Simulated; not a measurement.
# LuSiN2: from a guess to a relaxed structure

The task: take a trial cell of LuSiN2 to zero force and stress.

Computed with an electronic-structure code (DFT PBE, scalar-relativistic, plane waves, PAW, unless a step's input says otherwise).

## Step 1: The starting structure

The structure is tetragonal, space group P4/mmm (No. 123). Conventional cell: a = 3.530 Å, b = 3.530 Å, c = 5.000 Å, α = 90.00°, β = 90.00°, γ = 90.00°. Lu (site symmetry 4/mmm) is surrounded by 6 N at 2.50 Å. Si (site symmetry 4/mmm) has 6 N at 2.50 Å as nearest neighbours. N (site symmetry 4/mmm) has 4 Si at 2.50 Å and 2 Lu at 2.50 Å as nearest neighbours. Around N (site symmetry 4/mmm) lie 4 Lu at 2.50 Å and 2 Si at 2.50 Å.

Structure file:

```cif
data_structure
_symmetry_space_group_name_H-M 'P4/mmm'
_symmetry_Int_Tables_number 123
_cell_length_a 3.5304
_cell_length_b 3.5304
_cell_length_c 5.0003
_cell_angle_alpha 90.000
_cell_angle_beta 90.000
_cell_angle_gamma 90.000
_cell_volume 62.32
loop_
_atom_site_label
_atom_site_type_symbol
_atom_site_symmetry_multiplicity
_atom_site_Wyckoff_symbol
_atom_site_fract_x
_atom_site_fract_y
_atom_site_fract_z
_atom_site_occupancy
Lu1 Lu 1 a 0.00000 0.00000 0.00000 1
Si1 Si 1 d 0.50000 0.50000 0.50000 1
N1 N 1 b 0.00000 0.00000 0.50000 1
N2 N 1 c 0.50000 0.50000 0.00000 1
```

A structure generator made this guess: species swapped into a database cell of SnTe2Pb (P4/mmm, No. 123), with Si on the Sn sites, N on the Te sites and Lu on the Pb sites. Its size is a rough estimate.

## Step 2: Probe: one point on a coarse mesh

input.yaml reads:

```yaml
crystal:
  lattice:
    - [3.53039571, 0.0, 0.0]
    - [0.0, 3.53039571, 0.0]
    - [0.0, 0.0, 5.00030596]
  atoms:
    - { symbol: Lu, position: [0.0, 0.0, 0.0] }
    - { symbol: Si, position: [0.5, 0.5, 0.5] }
    - { symbol: "N", position: [0.0, 0.0, 0.5] }
    - { symbol: "N", position: [0.5, 0.5, 0.0] }
basis:
  ecutwfc: 420
kpoints:
  mp_grid: { grid: [6, 6, 4] }
hamiltonian:
  xc: pbe
scf:
  occupations: { method: gaussian, width: 0.1 }
  lower_state_search: "off"
output:
  forces: true
  stress: true
  eigenvalues: true
```

On the command line:

```bash
$ dft run input.yaml --threads 1 --pin off --max-ram 2560MiB --backend cpu --events-out ev --progress --plain --runs-dir out
```

The session goes on with these runs: coarse relaxation; full relaxation.

What does the calculation give? Wanted: conventional cell; volume; energy over the elements; gap on the mesh.

As calculated:

```
                                                              quantity                                                                      value
                                symmetry at the end (tolerance 0.05 Å)                                               space group P4/mmm (No. 123)
                                                     conventional cell  a = 3.232 Å, b = 3.232 Å, c = 4.593 Å, α = 90.00°, β = 90.00°, γ = 90.00°
                                                                volume                                                              12.00 Å³/atom
energy over the elements (uncorrected; H, N, O, F and Cl as molecules)                                                              -0.50 eV/atom
                                                       gap on the mesh                                                               none (metal)
```

**Reading.** The space group P4/mmm (No. 123) is kept, and the volume per atom shrinks by 23.0 % from the first guess. It lies below the elements, which doesn't yet make it stable: competing phases were not computed in this session. No finished test with a distortion of lower symmetry is shown, so the end may be a saddle point. Spin-orbit coupling is left out for Lu. Spin polarisation is off in the runs that give these values; a magnetic solution could lie lower.

Wall-clock times with 4 atoms in the input, where recorded: PBE single point, 1.6 s; PBE cell relaxation (2 runs), 11 to 38 s each. They ran on one thread of Intel Xeon 6975P-C (Granite Rapids). This isn't a like-for-like benchmark. The hosts were shared with other jobs. The program was a development build.
